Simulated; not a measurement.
# An O vacancy in corundum Al2O3, 119 atoms, charge 0

Aim: the barrier for an atom's jump, from a relaxed start and a climbing-image band; single points by other levels frame it (PBEsol and HSE06).

All numbers are computed with an electronic-structure code (PAW, plane waves).

## Step 1: The system as built

119 atoms (48 Al, 71 O); a = 9.548 Å, b = 9.548 Å, c = 13.014 Å, α = 90.00°, β = 90.00°, γ = 120.00°. All atoms were shaken off their sites by about 0.02 Å along each axis. Defect site 1: (0.680, 0.514, 0.583).

Plan of the steps: (2) PBEsol relaxation at the single k point (¼, ¼, ¼), on 1 × NVIDIA H100 80GB HBM3 with 4 threads of AMD EPYC 7R13; (3) HSE06 single point at the single k point (¼, ¼, ¼), on 1 × NVIDIA H100 80GB HBM3 with 4 threads of AMD EPYC 7R13; (4) PBEsol band at the single k point (¼, ¼, ¼), on 1 × NVIDIA H100 80GB HBM3 with 4 threads of AMD EPYC 7R13; (5) HSE06 single point at the single k point (¼, ¼, ¼), on 1 × NVIDIA H100 80GB HBM3 with 4 threads of AMD EPYC 7R13.

## Step 2: PBEsol relaxation in the fixed cell

in.yaml reads:

```yaml
crystal:
  lattice:
    - [9.547862, 0.000000, 0.000000]
    - [-4.773931, 8.268691, 0.000000]
    - [0.000000, 0.000000, 13.013576]
  atoms:
    - { symbol: Al, position: [0.336680, 0.168958, 0.185632] }
    - { symbol: Al, position: [0.332793, 0.667013, 0.184911] }
    - { symbol: Al, position: [0.834650, 0.168029, 0.186441] }
    - { symbol: Al, position: [0.829686, 0.665452, 0.183606] }
    - { symbol: Al, position: [0.171867, 0.339260, 0.020647] }
    - { symbol: Al, position: [0.163625, 0.829012, 0.018958] }
    - { symbol: Al, position: [0.663705, 0.332753, 0.018909] }
    - { symbol: Al, position: [0.667274, 0.837689, 0.018662] }
    - { symbol: Al, position: [0.169091, 0.332105, 0.314941] }
    - { symbol: Al, position: [0.165261, 0.832920, 0.313607] }
    - { symbol: Al, position: [0.670083, 0.339370, 0.314623] }
    - { symbol: Al, position: [0.667027, 0.834523, 0.313473] }
    - { symbol: Al, position: [0.168206, 0.334172, 0.517450] }
    - { symbol: Al, position: [0.168263, 0.834847, 0.518479] }
    - { symbol: Al, position: [0.662540, 0.334478, 0.518077] }
    - { symbol: Al, position: [0.666512, 0.831827, 0.516692] }
    - { symbol: Al, position: [0.995440, 0.995772, 0.354204] }
    - { symbol: Al, position: [0.000346, 0.501177, 0.354741] }
    - { symbol: Al, position: [0.497482, 0.994820, 0.351505] }
    - { symbol: Al, position: [0.503460, 0.502149, 0.352440] }
    - { symbol: Al, position: [0.000930, 0.999206, 0.148565] }
    - { symbol: Al, position: [0.997147, 0.495945, 0.147041] }
    - { symbol: Al, position: [0.497641, 0.997996, 0.146562] }
    - { symbol: Al, position: [0.500608, 0.500009, 0.148880] }
    - { symbol: Al, position: [0.997378, 0.996616, 0.648564] }
    - { symbol: Al, position: [0.000769, 0.498126, 0.647901] }
    - { symbol: Al, position: [0.500837, 0.000450, 0.645898] }
    - { symbol: Al, position: [0.502617, 0.502296, 0.649355] }
    - { symbol: Al, position: [0.997050, 0.998897, 0.850303] }
    - { symbol: Al, position: [0.999357, 0.500400, 0.850901] }
    - { symbol: Al, position: [0.499180, 0.002228, 0.852425] }
    - { symbol: Al, position: [0.493552, 0.495532, 0.852587] }
    - { symbol: Al, position: [0.331932, 0.163202, 0.686300] }
    - { symbol: Al, position: [0.332743, 0.667038, 0.685953] }
    - { symbol: Al, position: [0.833790, 0.167699, 0.688109] }
    - { symbol: Al, position: [0.833759, 0.667932, 0.684562] }
    - { symbol: Al, position: [0.335667, 0.165249, 0.479753] }
    - { symbol: Al, position: [0.332942, 0.668335, 0.479719] }
    - { symbol: Al, position: [0.834447, 0.165533, 0.481258] }
    - { symbol: Al, position: [0.830964, 0.664414, 0.482658] }
    - { symbol: Al, position: [0.334438, 0.164419, 0.983971] }
    - { symbol: Al, position: [0.335277, 0.667888, 0.980346] }
    - { symbol: Al, position: [0.833137, 0.163855, 0.982149] }
    - { symbol: Al, position: [0.840187, 0.669535, 0.979741] }
    - { symbol: Al, position: [0.166357, 0.330286, 0.815896] }
    - { symbol: Al, position: [0.167382, 0.831365, 0.814766] }
    - { symbol: Al, position: [0.666794, 0.327607, 0.813885] }
    - { symbol: Al, position: [0.666428, 0.831793, 0.814096] }
    - { symbol: O, position: [0.148831, 0.001116, 0.251076] }
    - { symbol: O, position: [0.152259, 0.504272, 0.248836] }
    - { symbol: O, position: [0.647261, 0.994158, 0.251124] }
    - { symbol: O, position: [0.652741, 0.499156, 0.247898] }
    - { symbol: O, position: [0.330227, 0.008386, 0.082441] }
    - { symbol: O, position: [0.333710, 0.515249, 0.083017] }
    - { symbol: O, position: [0.834415, 0.014878, 0.082110] }
    - { symbol: O, position: [0.834138, 0.516548, 0.083102] }
    - { symbol: O, position: [0.001960, 0.151741, 0.253158] }
    - { symbol: O, position: [0.000661, 0.655200, 0.250463] }
    - { symbol: O, position: [0.500694, 0.155500, 0.250758] }
    - { symbol: O, position: [0.503098, 0.654893, 0.251191] }
    - { symbol: O, position: [0.343895, 0.341654, 0.249841] }
    - { symbol: O, position: [0.349502, 0.849169, 0.248980] }
    - { symbol: O, position: [0.849632, 0.350315, 0.253321] }
    - { symbol: O, position: [0.845333, 0.845248, 0.252225] }
    - { symbol: O, position: [0.175331, 0.162478, 0.080515] }
    - { symbol: O, position: [0.179967, 0.663392, 0.082822] }
    - { symbol: O, position: [0.675809, 0.161425, 0.084429] }
    - { symbol: O, position: [0.680712, 0.668488, 0.082783] }
    - { symbol: O, position: [0.177407, 0.011248, 0.583614] }
    - { symbol: O, position: [0.181454, 0.513856, 0.581855] }
    - { symbol: O, position: [0.678784, 0.014959, 0.583661] }
    - { symbol: O, position: [0.168072, 0.181078, 0.416649] }
    - { symbol: O, position: [0.164694, 0.681644, 0.416982] }
    - { symbol: O, position: [0.671740, 0.183310, 0.415615] }
    - { symbol: O, position: [0.666412, 0.677900, 0.417089] }
    - { symbol: O, position: [0.015758, 0.330485, 0.415481] }
    - { symbol: O, position: [0.014739, 0.832702, 0.418660] }
    - { symbol: O, position: [0.511026, 0.330232, 0.417230] }
    - { symbol: O, position: [0.513508, 0.832030, 0.414906] }
    - { symbol: O, position: [0.011859, 0.179674, 0.916846] }
    - { symbol: O, position: [0.012284, 0.677404, 0.915020] }
    - { symbol: O, position: [0.513523, 0.180424, 0.915721] }
    - { symbol: O, position: [0.515695, 0.682385, 0.916093] }
    - { symbol: O, position: [0.999100, 0.346715, 0.749198] }
    - { symbol: O, position: [0.998909, 0.843550, 0.750604] }
    - { symbol: O, position: [0.500194, 0.350035, 0.749319] }
    - { symbol: O, position: [0.501022, 0.844353, 0.750344] }
    - { symbol: O, position: [0.485967, 0.319064, 0.082567] }
    - { symbol: O, position: [0.486661, 0.822526, 0.083855] }
    - { symbol: O, position: [0.984814, 0.320859, 0.084893] }
    - { symbol: O, position: [0.982892, 0.818849, 0.084223] }
    - { symbol: O, position: [0.487912, 0.165654, 0.580952] }
    - { symbol: O, position: [0.485945, 0.665685, 0.584267] }
    - { symbol: O, position: [0.988859, 0.168448, 0.580709] }
    - { symbol: O, position: [0.992350, 0.672580, 0.583776] }
    - { symbol: O, position: [0.332478, 0.318724, 0.581259] }
    - { symbol: O, position: [0.329713, 0.817851, 0.582830] }
    - { symbol: O, position: [0.832628, 0.318665, 0.583375] }
    - { symbol: O, position: [0.829507, 0.817378, 0.582020] }
    - { symbol: O, position: [0.317704, 0.484287, 0.418259] }
    - { symbol: O, position: [0.319745, 0.985701, 0.418026] }
    - { symbol: O, position: [0.818920, 0.486927, 0.417409] }
    - { symbol: O, position: [0.817045, 0.985072, 0.416708] }
    - { symbol: O, position: [0.322201, 0.335690, 0.919784] }
    - { symbol: O, position: [0.318526, 0.835067, 0.919301] }
    - { symbol: O, position: [0.816531, 0.330501, 0.915206] }
    - { symbol: O, position: [0.817312, 0.833451, 0.918107] }
    - { symbol: O, position: [0.348298, 0.002206, 0.746973] }
    - { symbol: O, position: [0.347720, 0.499854, 0.750160] }
    - { symbol: O, position: [0.844782, 0.998551, 0.750263] }
    - { symbol: O, position: [0.849791, 0.504855, 0.749039] }
    - { symbol: O, position: [0.147915, 0.148434, 0.751060] }
    - { symbol: O, position: [0.151503, 0.652921, 0.749810] }
    - { symbol: O, position: [0.654637, 0.155854, 0.750983] }
    - { symbol: O, position: [0.656371, 0.653037, 0.747737] }
    - { symbol: O, position: [0.167879, 0.484044, 0.915392] }
    - { symbol: O, position: [0.167288, 0.987135, 0.915593] }
    - { symbol: O, position: [0.669166, 0.486481, 0.920307] }
    - { symbol: O, position: [0.667181, 0.983660, 0.920848] }
  symmetry: { detect: false }
kpoints:
  mp_grid: { grid: [1, 1, 1], shift: [0.25, 0.25, 0.25] }
hamiltonian:
  xc: pbesol
scf:
  occupations: { method: fermi_dirac, width: 0.01 }
relax:
  f_tol: 0.03
  max_steps: 80
  escape_saddle: false
  adjacent_minimum: "off"
output:
  forces: true
  eigenvalues: true
  populations: true
```

Launch:

```console
dft run in.yaml --threads 4 --pin off --max-ram 42750MiB --runs-dir r --events-out ev --progress --plain --backend cuda --devices 0, --max-vram 37GiB
```

Standard output:

```text
Pseudopotentials: kind: paw
Functional definition: PBEsol
  exchange = pbesol_x
  correlation = pbesol_c
Crystal: 119 atoms, lattice volume = 1027.400 Å³
Basis set: ecut = 420 eV, 20023 PW (Γ), exchange–correlation on 128×128×180 points (8 copies of the dense FFT grid, shifted against one another)
Bands: 404, of which v1, the nominal top of the filled ones, is band 285 counted from 1 (284 counted from 0)
Symmetry: 1 space group operations
k-points: 1
Non-local potential: Al, projectors of the file, l = 0: 2, l = 1: 2, l = 2: 1
Non-local potential: O, projectors of the file, l = 0: 2, l = 1: 2, l = 2: 1
PAW form: soft (Blöchl's): semilocal exchange-correlation on the pseudo side does not see the compensation charge
PAW frozen core: Al, regenerated for the run's functional, and the local potential with it (the file was generated under x = pbe(κ = 0.804, μ = 0.2195149727645171), c = pbe(β = 0.06672455060314922))
PAW frozen core: O, regenerated for the run's functional, and the local potential with it (the file was generated under x = pbe(κ = 0.804, μ = 0.2195149727645171), c = pbe(β = 0.06672455060314922))
PAW one-centre angular grid: Al, 110 points (default); XC on 64 Gauss nodes
PAW one-centre angular grid: O, 110 points (default); XC on 64 Gauss nodes
Initial density: superposition of atomic densities (neutral atoms: chi_scale 0, normalization atom), corrected by the library's trained network
Initial wavefunctions: pseudopotential atomic-orbital guess
Functional: x = pbesol(κ = 0.804, μ = 0.12345679012345678), c = pbesol(β = 0.046)
SCF iter   1: F=—  HF=-65180.388170 eV  |F-HF|=—  |Δ(HF+E_count)|=         —  Δρ=1.63e-2  dr2=2.21e0  ethr=1.77e-3  ⟨swp⟩=6.0  Hψ=1770  notcnv=0  defer=91
preconditioner: auto → Resta (q_TF=auto, 2.473 Å⁻¹)  ε∞=3.6  [insulator: Δε(μ)=4.305 eV  Ē_g=17.130 eV  σ=0.010 eV  W_gap=1.00  n_scr=250 (ndim 8)  ℏωp=27.7 eV  f_vac=0.000  D(μ)=0.00/eV (n_scr^D=0)  ε∞_Penn≈3.6]
SCF iter   2: F=—  HF=-65179.719500 eV  |F-HF|=—  |Δ(HF+E_count)|=   6.69e-1  Δρ=2.41e-3  dr2=5.99e-2  ethr=3.88e-4  ⟨swp⟩=2.0  Hψ=650  notcnv=0  defer=115
SCF iter   3: F=—  HF=-65179.712610 eV  |F-HF|=—  |Δ(HF+E_count)|=   6.89e-3  Δρ=1.32e-3  dr2=1.98e-2  ethr=1.05e-5  ⟨swp⟩=4.0  Hψ=529  notcnv=0  defer=115
SCF iter   4: F=—  HF=-65179.711252 eV  |F-HF|=—  |Δ(HF+E_count)|=   1.36e-3  Δρ=2.73e-4  dr2=5.59e-4  ethr=3.48e-6  ⟨swp⟩=3.0  Hψ=624  notcnv=0  defer=115
SCF iter   5: F=—  HF=-65179.711191 eV  |F-HF|=—  |Δ(HF+E_count)|=   6.12e-5  Δρ=1.44e-4  dr2=1.55e-4  ethr=9.80e-8  ⟨swp⟩=4.0  Hψ=698  notcnv=0  defer=112
SCF iter   6: F=-65179.711160 eV  HF=-65179.711163 eV  |F-HF|=2.40e-6  |Δ(HF+E_count)|=   2.79e-5  Δρ=3.00e-5  dr2=7.21e-6  ethr=3.95e-9  ⟨swp⟩=15.0  Hψ=2915  notcnv=0
SCF 1 converged in 6 iterations: F = -65179.711160 eV  dr2 = 7.21e-6
relax step   1: F+E_penalty+E_count = -65179.71116037 eV  Δ(F+E_penalty+E_count) = +0.000e0 eV  max|allowed force component| = 1.717e0 eV/Å  Δτ_max = 0.0000 Å  (6 SCF iters, dr2 threshold 2.25e-5 eV, accepted)
Initial density: handed on by an earlier stage of this run
Initial wavefunctions: those handed on with the density
iter 1 solved again at ethr=1.97e-5 eV; its pass at ethr=3.10e-3 eV (dr2=1.12e-1 eV) is discarded
SCF iter   1: F=—  HF=-65180.600109 eV  |F-HF|=—  |Δ(HF+E_count)|=         —  Δρ=3.11e-3  dr2=1.18e-1  ethr=1.97e-5  ⟨swp⟩=3.0  Hψ=1115  notcnv=0  defer=115
preconditioner: auto → Resta (q_TF=auto, 2.473 Å⁻¹)  ε∞=3.6  [insulator: Δε(μ)=4.208 eV  Ē_g=17.249 eV  σ=0.010 eV  W_gap=1.00  n_scr=250 (ndim 8)  ℏωp=27.7 eV  f_vac=0.000  D(μ)=0.00/eV (n_scr^D=0)  ε∞_Penn≈3.6]
SCF iter   2: F=—  HF=-65180.569130 eV  |F-HF|=—  |Δ(HF+E_count)|=   3.10e-2  Δρ=1.53e-3  dr2=2.92e-2  ethr=1.97e-5  ⟨swp⟩=3.0  Hψ=507  notcnv=0  defer=115
SCF iter   3: F=—  HF=-65180.562617 eV  |F-HF|=—  |Δ(HF+E_count)|=   6.51e-3  Δρ=5.61e-4  dr2=2.43e-3  ethr=5.12e-6  ⟨swp⟩=3.0  Hψ=508  notcnv=0  defer=115
SCF iter   4: F=—  HF=-65180.561998 eV  |F-HF|=—  |Δ(HF+E_count)|=   6.19e-4  Δρ=1.37e-4  dr2=1.88e-4  ethr=4.26e-7  ⟨swp⟩=2.0  Hψ=609  notcnv=0  defer=115
SCF iter   5: F=-65180.561951 eV  HF=-65180.561956 eV  |F-HF|=5.24e-6  |Δ(HF+E_count)|=   4.15e-5  Δρ=3.12e-5  dr2=1.01e-5  ethr=1.75e-8  ⟨swp⟩=15.0  Hψ=2468  notcnv=0
SCF 2 converged in 5 iterations: F = -65180.561951 eV  dr2 = 1.01e-5
relax step   2: F+E_penalty+E_count = -65180.56195116 eV  Δ(F+E_penalty+E_count) = -8.508e-1 eV  max|allowed force component| = 1.096e0 eV/Å  Δτ_max = 0.0355 Å  (5 SCF iters, dr2 threshold 1.00e-4 eV, accepted)
SCF iter   1: F=—  HF=-65181.144272 eV  |F-HF|=—  |Δ(HF+E_count)|=         —  Δρ=4.19e-3  dr2=2.14e-1  ethr=3.11e-4  ⟨swp⟩=4.0  Hψ=807  notcnv=0  defer=115
preconditioner: auto → Resta (q_TF=auto, 2.473 Å⁻¹)  ε∞=3.6  [insulator: Δε(μ)=4.350 eV  Ē_g=17.257 eV  σ=0.010 eV  W_gap=1.00  n_scr=250 (ndim 8)  ℏωp=27.7 eV  f_vac=0.000  D(μ)=0.00/eV (n_scr^D=0)  ε∞_Penn≈3.6]
SCF iter   2: F=—  HF=-65181.083011 eV  |F-HF|=—  |Δ(HF+E_count)|=   6.13e-2  Δρ=2.06e-3  dr2=5.27e-2  ethr=3.76e-5  ⟨swp⟩=2.0  Hψ=469  notcnv=0  defer=115
SCF iter   3: F=—  HF=-65181.070116 eV  |F-HF|=—  |Δ(HF+E_count)|=   1.29e-2  Δρ=7.92e-4  dr2=4.47e-3  ethr=9.25e-6  ⟨swp⟩=3.0  Hψ=510  notcnv=0  defer=115
SCF iter   4: F=—  HF=-65181.068996 eV  |F-HF|=—  |Δ(HF+E_count)|=   1.12e-3  Δρ=2.04e-4  dr2=3.28e-4  ethr=7.85e-7  ⟨swp⟩=2.0  Hψ=558  notcnv=0  defer=115
SCF iter   5: F=-65181.068927 eV  HF=-65181.068939 eV  |F-HF|=1.23e-5  |Δ(HF+E_count)|=   5.71e-5  Δρ=4.68e-5  dr2=2.00e-5  ethr=1.32e-8  ⟨swp⟩=14.0  Hψ=2698  notcnv=0
SCF 3 converged in 5 iterations: F = -65181.068927 eV  dr2 = 2.00e-5
relax step   3: F+E_penalty+E_count = -65181.06892682 eV  Δ(F+E_penalty+E_count) = -5.070e-1 eV  max|allowed force component| = 1.101e-1 eV/Å  Δτ_max = 0.0553 Å  (5 SCF iters, dr2 threshold 7.51e-5 eV, accepted)
[... 8 lines left out ...]
relax step   4: F+E_penalty+E_count = -65181.07560309 eV  Δ(F+E_penalty+E_count) = -6.676e-3 eV  max|allowed force component| = 4.970e-2 eV/Å  Δτ_max = 0.0230 Å  (6 SCF iters, accepted)
SCF iter   1: F=—  HF=-65181.073007 eV  |F-HF|=—  |Δ(HF+E_count)|=         —  Δρ=2.04e-4  dr2=7.43e-4  ethr=8.00e-7  ⟨swp⟩=3.0  Hψ=758  notcnv=0  defer=115
preconditioner: auto → Resta (q_TF=auto, 2.473 Å⁻¹)  ε∞=3.6  [insulator: Δε(μ)=4.376 eV  Ē_g=17.244 eV  σ=0.010 eV  W_gap=1.00  n_scr=250 (ndim 8)  ℏωp=27.7 eV  f_vac=0.000  D(μ)=0.00/eV (n_scr^D=0)  ε∞_Penn≈3.6]
SCF iter   2: F=—  HF=-65181.072816 eV  |F-HF|=—  |Δ(HF+E_count)|=   1.90e-4  Δρ=1.02e-4  dr2=1.76e-4  ethr=1.30e-7  ⟨swp⟩=2.0  Hψ=466  notcnv=0  defer=115
SCF iter   3: F=—  HF=-65181.072772 eV  |F-HF|=—  |Δ(HF+E_count)|=   4.43e-5  Δρ=2.73e-5  dr2=6.01e-6  ethr=3.09e-8  ⟨swp⟩=2.0  Hψ=503  notcnv=0  defer=115
SCF iter   4: F=—  HF=-65181.076586 eV  |F-HF|=—  |Δ(HF+E_count)|=   3.81e-3  Δρ=1.11e-5  dr2=9.56e-7  ethr=1.06e-9  ⟨swp⟩=2.0  Hψ=574  notcnv=0  defer=115
SCF iter   5: F=-65181.076586 eV  HF=-65181.076586 eV  |F-HF|=3.81e-8  |Δ(HF+E_count)|=   1.98e-7  Δρ=3.10e-6  dr2=7.89e-8  ethr=1.75e-11  ⟨swp⟩=11.0  Hψ=1916  notcnv=0
SCF 5 converged in 5 iterations: F = -65181.076586 eV  dr2 = 7.89e-8
relax step   5: F+E_penalty+E_count = -65181.07658597 eV  Δ(F+E_penalty+E_count) = -9.829e-4 eV  max|allowed force component| = 6.936e-3 eV/Å  Δτ_max = 0.0041 Å  (5 SCF iters, accepted)
SCF converged after 5 iterations
Free energy (F): -65181.076586 eV
Harris-Foulkes:  -65181.076586 eV  (|F-HF|=3.81e-8)
Internal energy: -65181.076586 eV  (E = F + TS)
E sigma→0 (E₀):  -65181.076586 eV
Fermi energy:    12.059655 eV
--- Per-component energies (eV) ---
  E_band       = 658.508760
  E_kinetic    = 13952.396985
  E_local      = -23809.145297  (includes V_loc(G=0)·N_el)
  E_nonlocal   = 3869.568866
  E_hartree    = 8809.101905
  E_xc         = -7193.805418
  E_vxc        = -8213.381865  (∫ρ·V_xc dr)
  E_paw        = -32687.566340  (= ΣΔE_a)
  E_vpaw       = -2759.335984  (= ΣTr[D̂ρ^β])
  E_aug_tail   = 0.179117  (compensation charges beyond the density's cutoff)
  E_ewald      = -28125.230519
  E_core_change = 3.424115  (= ΣΔE_core)
  E_smearing   = -0.000000  (= −TS)
  E_closure    = 0.000000  (closes the sum)
  Σ components = -65181.076586   (vs F -65181.076586, Δ=0.00e0)
--- Forces (eV/Å), atoms counted from 1 ---
  atom   1  Al    -0.00106763    -0.00103395    -0.00182721
  atom   2  Al    -0.00019824     0.00012283    -0.00135313
[... 12 atoms left out ...]
  atom  15  Al     0.00050667    -0.00693626    -0.00440094
[... 2 atoms left out ...]
  atom  18  Al     0.00369012     0.00150954    -0.00425647
[... 9 atoms left out ...]
  atom  28  Al    -0.00462650    -0.00212844     0.00419852
[... 7 atoms left out ...]
  atom  36  Al    -0.00037025     0.00329239     0.00483509
[... 3 atoms left out ...]
  atom  40  Al     0.00218677     0.00341633    -0.00384567
[... 34 atoms left out ...]
  atom  75  O      0.00154591    -0.00037944     0.00272697
[... 19 atoms left out ...]
  atom  95  O     -0.00538142    -0.00167666    -0.00211317
[... 3 atoms left out ...]
  atom  99  O      0.00118573    -0.00613279     0.00064101
[... 2 atoms left out ...]
  atom 102  O     -0.00317216     0.00125741     0.00558678
[... 12 atoms left out ...]
  atom 115  O      0.00221025    -0.00175688    -0.00454767
[... 4 atoms left out ...]
  max |Σ_I F_I| component: 5.97e-6 eV/Å
--- Band table (eV) ---
  k-point 0: bands = [... 273 lower levels ..., "7.1398", "7.1473", "7.1649", "7.1840", "7.2174", "7.2426", "7.2701", "7.3088", "7.3117", "7.3329", "7.4131", "9.8673", "14.2520", "14.4221", "14.7600", "14.9940", "15.4409", "15.4975", "15.6155", "15.9446", "16.1076", "16.2821", "16.6557", "16.6708", ... 107 higher levels ...]
--- Relaxed structure (5 steps of the walk, 5 accepted, 0 SCFs on fresh bases) ---
  F+E_penalty+E_count = -65181.07658597 eV   max|allowed force component| = 6.936e-3 eV/Å
  atoms:
    - { symbol: Al, position: [0.333089573437891, 0.16645590667183854, 0.18546489774882566] }
    - { symbol: Al, position: [0.3330914728253699, 0.6664292406462348, 0.18539739992287466] }
[... 12 atoms left out ...]
    - { symbol: Al, position: [0.6658013267049632, 0.34192539400853417, 0.5231912052863487] }
[... 12 atoms left out ...]
    - { symbol: Al, position: [0.5086585954181585, 0.49902418301279106, 0.6435698847905229] }
[... 7 atoms left out ...]
    - { symbol: Al, position: [0.8345082588262527, 0.6674207656968119, 0.6860203845236303] }
[... 3 atoms left out ...]
    - { symbol: Al, position: [0.8342067715323778, 0.6677296414097013, 0.48071069232142877] }
[... 34 atoms left out ...]
    - { symbol: O, position: [0.6661881496955135, 0.6795104677901397, 0.4173435632163731] }
[... 19 atoms left out ...]
    - { symbol: O, position: [0.9841370413123909, 0.6651597728964687, 0.5834882936241106] }
[... 3 atoms left out ...]
    - { symbol: O, position: [0.8319410465427104, 0.8173591959942225, 0.5832451090089701] }
[... 2 atoms left out ...]
    - { symbol: O, position: [0.8192653404387662, 0.48731332805450095, 0.4169038431341445] }
[... 12 atoms left out ...]
    - { symbol: O, position: [0.6540864451096571, 0.652483382661239, 0.7498277369169297] }
[... 4 atoms left out; the next input holds them all, rounded ...]
--- Löwdin populations: 119 sites ---
  site symbol       q [e]
     0     Al      1.7359
     1     Al      1.7359
[... 12 atoms left out ...]
    14     Al      1.9813
[... 12 atoms left out ...]
    27     Al      1.9808
[... 7 atoms left out ...]
    35     Al      1.8585
[... 3 atoms left out ...]
    39     Al      1.8583
[... 34 atoms left out ...]
    74      O      6.7795
[... 19 atoms left out ...]
    94      O      6.7774
[... 3 atoms left out ...]
    98      O      6.7774
[... 2 atoms left out ...]
   101      O      6.7773
[... 12 atoms left out ...]
   114      O      6.7773
[... 4 atoms left out ...]
  spilling = 0.008162 (of n_electrons = 570.000000)
```

Run time: 9 s. Hardware: 1 × NVIDIA H100 80GB HBM3 with 4 threads of AMD EPYC 7R13, shared host; peak host memory 1.4 GiB.

The walk:

```csv
accepted step,energy change (eV),largest force component (eV/Å),SCF cycles
1,0.000,1.717,6
2,-0.851,1.096,5
3,-1.358,0.110,5
4,-1.364,0.050,6
5,-1.365,0.007,5
```

Largest shifts, less the median shift:

```csv
atom,shift (Å),dx,dy,dz
Al28,0.109,0.074,-0.027,-0.076
Al15,0.090,-0.004,0.062,0.066
O95,0.075,-0.043,-0.061,-0.005
Al44,0.063,-0.053,-0.029,0.018
Al5,0.062,-0.020,-0.052,-0.027
O119,0.061,-0.015,0.018,-0.056
Al11,0.059,-0.007,-0.056,0.017
O118,0.057,-0.024,-0.006,-0.052
```

The shell about the vacant site (Å):

```csv
atom,before (Å),after (Å),own shift (Å)
Al28,1.856,1.759,0.109
Al15,1.841,1.759,0.091
Al40,1.945,1.986,0.040
Al36,1.973,1.986,0.022
O99,2.511,2.511,0.028
O95,2.579,2.511,0.075
O115,2.589,2.616,0.034
O102,2.611,2.617,0.007
```

Top filled level 9.867 eV, lowest empty level 14.252 eV: 4.38 eV apart at the single k point (¼, ¼, ¼).

(Continued in part 2 of 4.)
